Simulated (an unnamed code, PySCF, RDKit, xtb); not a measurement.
# CH6BIn: from the formula to a structure, part 2 of 2

Task: start from the formula CH6BIn, draw up candidate structures, narrow them down in stages, and characterise the one that lies lowest at 600 K.

xtb, the unnamed code and PySCF; isolated molecules. Earlier steps stand in the parts before.

## 11. Free energies and the winner

Energies in kcal/mol from c823b; G adds the thermal terms to the CCSD(T)/def2-TZVP energy.

```tsv
label	SMILES	spin	PBE0-D3(BJ)/def2-SVP	HF/def2-TZVP	MP2/def2-TZVP	CCSD(T)/def2-TZVP	G	share at equilibrium	T1
c823b	[CH3][BH]1[H][In][H]1 ‡	singlet	0.0	0.0	0.0	0.0	0.0	100.0 %	0.015
c823a	[BH3][In][CH3] ‡	singlet	24.9	22.7	20.8	21.5	17.9	< 0.1 %	0.014
c719a	[BH2]1[CH2][InH2]1 ‡	singlet	39.1	24.3	36.0	34.1	27.0	< 0.1 %	0.014
```

‡ marks the bonded skeleton alone, with all bonds drawn single: no Lewis structure was assigned that passes a check against the bond lengths.

Lowest found: c823b, `[CH3][BH]1[H][In][H]1` ‡, a singlet of point group Cs. Some angles: C1–B2–In3 90.4°, C1–B2–H4 115.8°, C1–B2–H5 112.1°, C1–B2–H6 112.1°, In3–B2–H4 153.8°, In3–B2–H5 61.2°, In3–B2–H6 61.2°, B2–C1–H7 118.4°, B2–C1–H8 110.0°, B2–C1–H9 110.0°.

```xyz
9

C    -0.7802   -1.4907    2.2378
B    -1.2213   -0.4579    1.0627
In    0.8715    0.8009    1.3607
H    -2.2996   -0.6776    0.5418
H    -1.2828    0.7509    1.4812
H    -0.3754   -0.4313    0.1016
H     0.1987   -1.3310    2.7445
H    -1.5256   -1.4801    3.0487
H    -0.7308   -2.5165    1.8396
```

‡ marks the bonded skeleton alone, with all bonds drawn single: no Lewis structure was assigned that passes a check against the bond lengths.

## 12. Density, orbitals and dipole (PBE0/def2-TZVPD)

input.yaml

```yaml
crystal:
  periodic: [false, false, false]
  atoms:
    - {symbol: C, position_ang: [-0.780219, -1.490660, 2.237821]}
    - {symbol: B, position_ang: [-1.221296, -0.457905, 1.062702]}
    - {symbol: In, position_ang: [0.871530, 0.800884, 1.360679]}
    - {symbol: H, position_ang: [-2.299553, -0.677577, 0.541807]}
    - {symbol: H, position_ang: [-1.282807, 0.750890, 1.481182]}
    - {symbol: H, position_ang: [-0.375382, -0.431340, 0.101557]}
    - {symbol: H, position_ang: [0.198746, -1.330998, 2.744503]}
    - {symbol: H, position_ang: [-1.525639, -1.480138, 3.048713]}
    - {symbol: H, position_ang: [-0.730797, -2.516462, 1.839576]}
basis:
  gaussian:
    orbitals: def2-TZVPD
output: {forces: true, orbitals: {seedname: orbitals}}
hamiltonian:
  xc: {name: PBE0}
```

The run is started by

```sh
dft run input.yaml --threads 2 --pin off --max-ram 4350MiB --events-out events.jsonl --progress --plain --runs-dir runs
```

The log of the run (excerpt; [...] marks lines left out):

```text
Warning: RAYON_NUM_THREADS=2 ignored (pool sized by the plan → 2); use --threads N
Functional definition: PBE0
  name "PBE0"
[...]
1158 factors; their error is unknown
[...]
mean field -6983.60540029 eV, -256.6427648029 hartree, gradient 3.7e-5 eV, S^2 0.000000; 0 other end points of the search recorded, 0 dependent functions left out
[...]
reference -6983.60544062 eV, -256.6427662851 hartree; 19, 19 occupied and 165, 165 virtual orbitals, 1158 factors
Total energy: -6983.60544062 eV, -256.6427662851 hartree
Atom 0 at    -0.780219    -1.490660     2.237821 Å, force     0.000678    -0.133614     0.115060 eV/Å
Atom 1 at    -1.221296    -0.457905     1.062702 Å, force    -0.089135     0.081897    -0.128727 eV/Å
Atom 2 at     0.871530     0.800884     1.360679 Å, force    -0.103795    -0.061438    -0.015760 eV/Å
Atom 3 at    -2.299553    -0.677577     0.541807 Å, force     0.234834     0.037255     0.122473 eV/Å
Atom 4 at    -1.282807     0.750890     1.481182 Å, force     0.052194    -0.148765    -0.049166 eV/Å
Atom 5 at    -0.375382    -0.431340     0.101557 Å, force    -0.075905     0.018116     0.145589 eV/Å
Atom 6 at     0.198746    -1.330998     2.744503 Å, force    -0.204882    -0.034395    -0.105188 eV/Å
Atom 7 at    -1.525639    -1.480138     3.048713 Å, force     0.189415    -0.005363    -0.188878 eV/Å
Atom 8 at    -0.730797    -2.516462     1.839576 Å, force    -0.003405     0.246308     0.104597 eV/Å
Dipole moment:     0.548444     0.312932     0.092632 e Å
```

It took 9.6 s on 2 threads of Intel Xeon at 2.50GHz (Skylake/Cascade Lake), shared host.

## 13. Frequencies after a tight-binding relaxation (GFN2-xTB)

start.xyz

```xyz
9
c823b
C     -0.780219    -1.490660     2.237821
B     -1.221296    -0.457905     1.062702
In     0.871530     0.800884     1.360679
H     -2.299553    -0.677577     0.541807
H     -1.282807     0.750890     1.481182
H     -0.375382    -0.431340     0.101557
H      0.198746    -1.330998     2.744503
H     -1.525639    -1.480138     3.048713
H     -0.730797    -2.516462     1.839576
```

The run is started by

```sh
xtb start.xyz --gfn 2 --ohess tight
```

The log of the run (excerpt; [...] marks lines left out):

```text
* xtb version 6.7.1
[...]
          :  # basis functions                  24          :
[...]
          :  # electrons                        16          :
[...]
          :  Hamiltonian                  GFN2-xTB          :
[...]
          :  net charge                          0          :
          :  unpaired electrons                  0          :
[...]
   *** convergence criteria satisfied after 13 iterations ***
[...]
   *** GEOMETRY OPTIMIZATION CONVERGED AFTER 6 ITERATIONS ***
[...]
   *** convergence criteria satisfied after 3 iterations ***
[...]
         ::                     SUMMARY                     ::
         :::::::::::::::::::::::::::::::::::::::::::::::::::::
         :: total energy              -7.664220074425 Eh    ::
         :: gradient norm              0.000093647963 Eh/a0 ::
         :: HOMO-LUMO gap              4.264626371053 eV    ::
         ::.................................................::
         :: SCC energy                -7.741821510585 Eh    ::
         :: -> isotropic ES            0.044210994851 Eh    ::
         :: -> anisotropic ES          0.012332557297 Eh    ::
         :: -> anisotropic XC          0.003629642459 Eh    ::
         :: -> dispersion             -0.005611807937 Eh    ::
         :: repulsion energy           0.077601436160 Eh    ::
         :: add. restraining           0.000000000000 Eh    ::
         :: total charge               0.000000000000 e     ::
         :::::::::::::::::::::::::::::::::::::::::::::::::::::
[...]
         8        2.0000           -0.3519426              -9.5768 (HOMO)
         9                         -0.1952205              -5.3122 (LUMO)
[...]
molecular dipole:
                 x           y           z       tot (Debye)
 q only:        1.749       1.054       0.247
   full:        2.110       1.085       0.458       6.142
molecular quadrupole (traceless):
[...]
          | TOTAL ENERGY               -7.664220074425 Eh   |
          | TOTAL ENTHALPY             -7.594457881305 Eh   |
          | TOTAL FREE ENERGY          -7.630098463857 Eh   |
          | GRADIENT NORM               0.000093642941 Eh/α |
[...]
```

## 14. Electronic excitations (TD-PBE0/def2-SVPD)

An in-house driver calls PySCF's response routines at TD-PBE0/def2-SVPD; it has no typed input.

The log of the run:

```text
coarse grid: 33280 points
cycle   1  E = -255.7404164290  dE = -2.053e+01  |g| = 1.818e+00  |ddm| = 1.528e+01
cycle   2  E = -255.7503048170  dE = -9.888e-03  |g| = 2.021e+00  |ddm| = 1.042e+01
cycle   3  E = -256.5669793011  dE = -8.167e-01  |g| = 7.524e-02  |ddm| = 3.226e+00
cycle   4  E = -256.5684948822  dE = -1.516e-03  |g| = 3.510e-02  |ddm| = 3.600e-01
cycle   5  E = -256.5688796771  dE = -3.848e-04  |g| = 1.035e-02  |ddm| = 8.884e-02
cycle   6  E = -256.5689132375  dE = -3.356e-05  |g| = 3.599e-03  |ddm| = 2.121e-02
cycle   7  E = -256.5689177309  dE = -4.493e-06  |g| = 4.762e-04  |ddm| = 6.419e-03
final grid: 68696 points
cycle   8  E = -256.5688658437  dE = -1.101e-07  |g| = 4.250e-04  |ddm| = 7.563e-03
cycle   9  E = -256.5688658466  dE = -2.889e-09  |g| = 4.243e-04  |ddm| = 1.641e-03
cycle  10  E = -256.5688658977  dE = -5.113e-08  |g| = 4.298e-05  |ddm| = 7.183e-04
cycle  11  E = -256.5688658983  dE = -5.334e-10  |g| = 6.713e-06  |ddm| = 9.280e-05
converged SCF energy = -256.5688658983

Static polarisability (au): isotropic 74.297, principal 61.651 68.502 92.738

Singlet excitations
state   eV       nm        f      main configurations
  1   4.7428    261.4   0.07932   H->L 0.97
  2   4.8190    257.3   0.08285   H->L+1 0.97
  3   5.6308    220.2   0.00119   H-1->L 0.99
  4   5.8714    211.2   0.00441   H-2->L 0.84, H-1->L+1 0.14
  5   5.9903    207.0   0.00048   H-2->L+1 0.98
  6   5.9968    206.8   0.00351   H-1->L+1 0.67, H->L+2 0.15, H-2->L 0.15
  7   6.4394    192.5   0.43652   H->L+2 0.75, H-1->L+1 0.10
  8   6.7036    185.0   0.16299   H-3->L 0.68, H->L+3 0.28

Triplet excitations (Tamm-Dancoff, eV): 3.5759 3.7083 5.3690
```

The roots found:

```tsv
excited state	energy (eV)	strength
1	4.743	0.0793
2	4.819	0.0828
3	5.631	0.0012
4	5.871	0.0044
5	5.990	0.0005
6	5.997	0.0035
7	6.439	0.4365
8	6.704	0.1630
```

## 15. The cation at the same geometry (PBE0/def2-TZVPD)

input.yaml: that of step 12 with these lines changed.

```diff
@@ -15,3 +15,6 @@
     orbitals: def2-TZVPD
-output: {forces: true, orbitals: {seedname: orbitals}}
+total_charge: 1
+magnetization:
+  spin_polarized: true
+  initial_magnetization: 1
 hamiltonian:
```

The run is started by

```sh
dft run input.yaml --threads 2 --pin off --max-ram 4350MiB --events-out events.jsonl --progress --plain --runs-dir runs
```

The log of the run:

```text
Warning: RAYON_NUM_THREADS=2 ignored (pool sized by the plan → 2); use --threads N
Functional definition: PBE0
  name "PBE0"
  parameter a = 0.25
  parameter kappa = 0.804
  parameter beta = 0.06672455060314922
  exchange = (1 - a)*pbe_x(kappa = kappa, mu = beta*pi^2/3) + a*exact_x
  correlation = pbe_c(beta = beta)
1158 factors; their error is unknown
mean field evaluation 1: about -6953.8614 eV, gradient 6.1e1 eV
mean field evaluation 2: about -6786.6578 eV, gradient 1.4e2 eV
mean field evaluation 4: about -6973.6255 eV, gradient 1.1e1 eV
mean field evaluation 8: about -6974.3129 eV, gradient 1.9e-1 eV
mean field evaluation 16: about -6974.3481 eV, gradient 2.9e-3 eV
mean field evaluation 32: about -6974.1375 eV, gradient 1.9e0 eV
mean field -6974.34808770 eV, -256.3025648401 hartree, gradient 5.9e-5 eV, S^2 0.759579; 4 other end points of the search recorded, 0 dependent functions left out
reference -6974.34812021 eV, -256.3025660347 hartree; 19, 18 occupied and 165, 166 virtual orbitals, 1158 factors
Total energy: -6974.34812021 eV, -256.3025660347 hartree
```

Wall time 18 s (2 threads of Intel Xeon at 2.50GHz (Skylake/Cascade Lake), shared host); peak memory 0.49 GiB.

Difference from the parent: 9.26 eV.

## 16. The anion at the same geometry (PBE0/def2-TZVPD)

input.yaml: that of step 15 with these lines changed.

```diff
@@ -13,9 +13,6 @@
 basis:
-  gaussian:
-    orbitals: def2-TZVPD
-total_charge: 1
-magnetization:
-  spin_polarized: true
-  initial_magnetization: 1
-hamiltonian:
-  xc: {name: PBE0}
+  gaussian: {orbitals: def2-TZVPD}
+total_charge: -1
+magnetization: {spin_polarized: true, initial_magnetization: 1}
+hamiltonian: {xc: {name: PBE0}}
+scf: {lower_state_search: off}
```

The run is started by

```sh
dft run input.yaml --threads 2 --pin off --max-ram 4350MiB --events-out events.jsonl --progress --plain --runs-dir runs
```

The log of the run (excerpt; [...] marks lines left out):

```text
Warning: RAYON_NUM_THREADS=2 ignored (pool sized by the plan → 2); use --threads N
Functional definition: PBE0
  name "PBE0"
[...]
1158 factors; their error is unknown
[...]
mean field -6983.81550076 eV, -256.6504858528 hartree, gradient 8.9e-6 eV, S^2 0.753497; 0 other end points of the search recorded, 0 dependent functions left out
reference -6983.81554370 eV, -256.6504874307 hartree; 20, 19 occupied and 164, 165 virtual orbitals, 1158 factors
Total energy: -6983.81554370 eV, -256.6504874307 hartree
Checks for a lower state left out: stability, starts, cluster_reference, orbital_swaps, neighbouring_geometries, increment
```

Run time: 12 s. Hardware: 2 threads of Intel Xeon at 2.50GHz (Skylake/Cascade Lake), shared host.

Parent less the species with the added electron: 0.21 eV.

## 17. The triplet at the same geometry (PBE0/def2-TZVPD)

input.yaml: that of step 16 with these lines changed.

```diff
@@ -13,6 +13,8 @@
 basis:
-  gaussian: {orbitals: def2-TZVPD}
-total_charge: -1
-magnetization: {spin_polarized: true, initial_magnetization: 1}
-hamiltonian: {xc: {name: PBE0}}
-scf: {lower_state_search: off}
+  gaussian:
+    orbitals: def2-TZVPD
+magnetization:
+  spin_polarized: true
+  initial_magnetization: 2
+hamiltonian:
+  xc: pbe0
```

The run is started by

```sh
dft run input.yaml --threads 2 --pin off --max-ram 4350MiB --events-out events.jsonl --progress --plain --runs-dir runs
```

The log of the run:

```text
Warning: RAYON_NUM_THREADS=2 ignored (pool sized by the plan → 2); use --threads N
Functional definition: PBE0
  name "PBE0"
  parameter a = 0.25
  parameter kappa = 0.804
  parameter beta = 0.06672455060314922
  exchange = (1 - a)*pbe_x(kappa = kappa, mu = beta*pi^2/3) + a*exact_x
  correlation = pbe_c(beta = beta)
1158 factors; their error is unknown
mean field evaluation 1: about -6968.4506 eV, gradient 4.5e1 eV
mean field evaluation 2: about -6908.6268 eV, gradient 9.3e1 eV
mean field evaluation 4: about -6979.8269 eV, gradient 5.2e0 eV
mean field evaluation 8: about -6979.9611 eV, gradient 1.5e-1 eV
mean field evaluation 16: about -6979.9949 eV, gradient 8.1e-4 eV
mean field evaluation 32: about -6979.9949 eV, gradient 2.2e-5 eV
mean field -6979.99491575 eV, -256.5100819433 hartree, gradient 4.8e-6 eV, S^2 2.004244; 3 other end points of the search recorded, 0 dependent functions left out
reference -6979.99496228 eV, -256.5100836532 hartree; 20, 18 occupied and 164, 166 virtual orbitals, 1158 factors
Total energy: -6979.99496228 eV, -256.5100836532 hartree
```

It took 40 s on 2 threads of Intel Xeon at 2.50GHz (Skylake/Cascade Lake), shared host; peak memory 0.68 GiB.

It lies 3.61 eV above the singlet.

## 18. Stability of the closed-shell solution (PBE0/def2-SVP)

mol.xyz

```xyz
9

C     -0.780219    -1.490660     2.237821
B     -1.221296    -0.457905     1.062702
In     0.871530     0.800884     1.360679
H     -2.299553    -0.677577     0.541807
H     -1.282807     0.750890     1.481182
H     -0.375382    -0.431340     0.101557
H      0.198746    -1.330998     2.744503
H     -1.525639    -1.480138     3.048713
H     -0.730797    -2.516462     1.839576
```

run.py

```python
from pyscf import gto, dft

molecule = gto.Mole()
molecule.atom = 'mol.xyz'
molecule.verbose = 3
molecule.max_memory = 3100
molecule.basis = 'def2-svp'
molecule.ecp = {'In': 'def2-svp'}
molecule.build()

mf = dft.RKS(molecule)
mf.xc = 'pbe0'
mf = mf.density_fit(auxbasis='def2-universal-jkfit')
mf.grids.level = 3
mf.max_cycle = 100
mf.kernel()
if not mf.converged:
    mf = mf.newton().run(mf.mo_coeff, mf.mo_occ)

energy = mf.e_tot
print(f'total energy: {energy:.8f} hartree')
mo_i, mo_e, stable_i, stable_e = mf.stability(internal=True, external=True, return_status=True)
print('stable: internal', stable_i, 'external', stable_e)
```

The run is started by

```sh
OMP_NUM_THREADS=2 python run.py
```

The log of the run:

```text
converged SCF energy = -256.565295976561
total energy: -256.56529598 hartree
<class 'pyscf.df.df_jk.DFRKS'> wavefunction is stable in the internal stability analysis
<class 'pyscf.df.df_jk.DFRKS'> wavefunction is stable in the real -> complex stability analysis
<class 'pyscf.df.df_jk.DFRKS'> wavefunction is stable in the RHF/RKS -> UHF/UKS stability analysis
stable: internal True external True
```

## 19. Outcome

The summary covers parts 1 to 2.

```
                                                       quantity                                                                   value
                                         lowest structure found                                    [CH3][BH]1[H][In][H]1 ‡, singlet, Cs
                                                  next finalist                    [BH3][In][CH3] ‡, singlet, 17.9 kcal/mol higher in G
                      share at equilibrium, among the finalists                                                                 100.0 %
                                                         funnel  13 starts, 8 minima at GFN2-xTB, 8 screening runs, 4 relaxed, 3 ranked
harmonic wavenumbers, lowest and highest (PBE0-D3(BJ)/def2-SVP)                                                       131 and 3155 cm⁻¹
                            rotational constants, same geometry                                            0.6502, 0.1015, 0.09125 cm⁻¹
                                dipole moment (PBE0/def2-TZVPD)                                                                  3.07 D
                                  HOMO energy (PBE0/def2-TZVPD)                                                                -7.25 eV
                                  LUMO energy (PBE0/def2-TZVPD)                                                                -1.66 eV
                                HOMO–LUMO gap (PBE0/def2-TZVPD)                                                                 5.59 eV
                          lowest excitation (TD-PBE0/def2-SVPD)                                                     4.74 eV (f = 0.079)
                   strongest of the states computed, same level                                                     6.44 eV (f = 0.437)
            lowest triplet excitation, same level, Tamm-Dancoff                                                                 3.58 eV
                                     vertical ionisation energy                                                                 9.26 eV
                                     vertical electron affinity                                                                 0.21 eV
                                  vertical triplet less singlet                                                                +3.61 eV
```

`[CH3][BH]1[H][In][H]1` ‡ comes out lowest. The margin of 17.9 kcal/mol over the next finalist is beyond the usual error of the last level; it says nothing of structures that weren't ranked. PBE0-D3(BJ)/def2-SVP, HF/def2-TZVP and MP2/def2-TZVP already put its bonding pattern lowest among the structures in one piece. Spin-orbit coupling, which matters for elements this heavy, is left out. The search is not exhaustive (a finite list of starts, one conformer a finalist), so a lower isomer can't be ruled out. Patterns outside the rules of the enumeration were met only by chance.

‡ marks the bonded skeleton alone, with all bonds drawn single: no Lewis structure was assigned that passes a check against the bond lengths.
